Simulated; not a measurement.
# ReBr5: one candidate of a structure search

Where does this trial cell of ReBr5 go when cell and atoms are let free?

Computed with an electronic-structure code (DFT PBE, scalar-relativistic, plane waves, PAW, unless a step's input says otherwise).

## (1) The system as given

Symmetry: P6/mmm, No. 191, hexagonal system. The conventional cell has a = 6.299 Å, b = 6.299 Å, c = 4.986 Å, α = 90.00°, β = 90.00°, γ = 120.00°. Re (site symmetry 6/mmm) has 18 Br at 3.64 to 4.02 Å as nearest neighbours. Around Br (site symmetry mmm) lie 8 Br at 3.09 to 3.15 Å and 4 Re at 4.02 Å. Br (site symmetry -6m2) is surrounded by 9 Br at 3.09 to 3.64 Å and 3 Re at 3.64 Å.

Structure file:

```
Re Br
1.0
     6.29869    0.00000    0.00000
    -3.14934    5.45482    0.00000
     0.00000    0.00000    4.98623
Re Br
1 5
Direct
  0.00000 0.00000 0.00000
  0.50000 0.00000 0.50000
  0.50000 0.50000 0.50000
  0.00000 0.50000 0.50000
  0.33333 0.66667 0.00000
  0.66667 0.33333 0.00000
```

A structure generator made this guess: species swapped into a database cell of KAu5 (P6/mmm, No. 191), with Re on the K sites and Br on the Au sites. Lengths come from tabulated atomic sizes and are only a guess.

## (2) Probe: one point on a coarse mesh

Contents of input.yaml:

```yaml
crystal:
  lattice:
    - [6.2986885, 0.0, 0.0]
    - [-3.14934425, 5.45482425, 0.0]
    - [0.0, 0.0, 4.98622981]
  atoms:
    - { symbol: Re, position: [0.0, 0.0, 0.0], spin: 1.0 }
    - { symbol: Br, position: [0.5, 0.0, 0.5] }
    - { symbol: Br, position: [0.5, 0.5, 0.5] }
    - { symbol: Br, position: [0.0, 0.5, 0.5] }
    - { symbol: Br, position: [0.33333333, 0.66666667, 0.0] }
    - { symbol: Br, position: [0.66666667, 0.33333333, 0.0] }
basis:
  ecutwfc: 420
kpoints:
  mp_grid: { grid: [3, 3, 4] }
hamiltonian:
  xc: pbe
scf:
  occupations: { method: gaussian, width: 0.1 }
  lower_state_search: "off"
output:
  forces: true
  stress: true
  eigenvalues: true
  populations: true
magnetization:
  spin_polarized: true
```

Launch:

```console
$ dft run input.yaml --threads 1 --pin off --max-ram 2560MiB --backend cpu --events-out ev --progress --plain --runs-dir out
```

Output, cut to the lines that bear on the results:

```text
Warning: RAYON_NUM_THREADS=1 ignored (pool sized by the plan → 1); use --threads N
[...]
Pseudopotentials: kind: paw
Pseudopotential: Re, paw, valence charge 15, recommended cutoff 420 eV (normal), Re.paw
Pseudopotential: Br, paw, valence charge 7, recommended cutoff 420 eV (normal), Br.paw
Functional definition: PBE
[...]
Crystal: 6 atoms, lattice volume = 171.318 Å³
Basis set: ecut = 420 eV, 3353 PW (Γ), exchange–correlation on 90×90×72 points (8 copies of the dense FFT grid, shifted against one another)
Bands: 32, of which v1, the nominal top of the filled ones, is band 25 counted from 1 (24 counted from 0)
Symmetry: 24 space group operations
Space group: P6/mmm (ITA 191), of the structure as read, at distance tolerance 5.6e-5 Å
[...]
  atom   3  Br     0.00000000     0.00000000     0.00000000
  atom   4  Br     0.00000000     0.00000000     0.00000000
  atom   5  Br     0.00000000     0.00000000    -0.00000000
  atom   6  Br    -0.00000000    -0.00000000     0.00000000
[...]
--- Stress (GPa, compression-positive) ---
        0.768083       0.000000       0.000000
       -0.000000       0.768083      -0.000000
        0.000000      -0.000000       6.075091
  P = ⅓ Tr σ = 2.5371 GPa (25.371 kbar)
--- Band table (eV; the first three rows and the last of 18) ---
[...]
--- Löwdin populations: 6 sites ---
  site symbol       q [e]    m [muB]
     0     Re     14.2679     5.5606
     1     Br      7.0798    -0.1944
     2     Br      7.0798    -0.1944
     3     Br      7.0798    -0.1944
     4     Br      7.1396    -0.0850
     5     Br      7.1396    -0.0850
  spilling = 0.004270 (of n_electrons = 50.000000)
```

Wall time 18 s (1 thread of Arm Neoverse N1, shared host); peak memory 0.45 GiB.

By site:

```
atom  moment in the atom's sphere (μB)  Löwdin electrons
 Re1                              5.03             14.27
 Br2                             -0.18              7.08
 Br3                             -0.18              7.08
 Br4                             -0.18              7.08
 Br5                             -0.07              7.14
 Br6                             -0.07              7.14
```

The Löwdin counts miss 0.21 of the 50 electrons, which the atomic orbitals do not span, so they are no charges.

The probe gives pressure 2.5 GPa, largest force 0.00 eV/Å, gap on this mesh none (metal). The coarse relaxation is skipped.

[end of part 1 of 4]
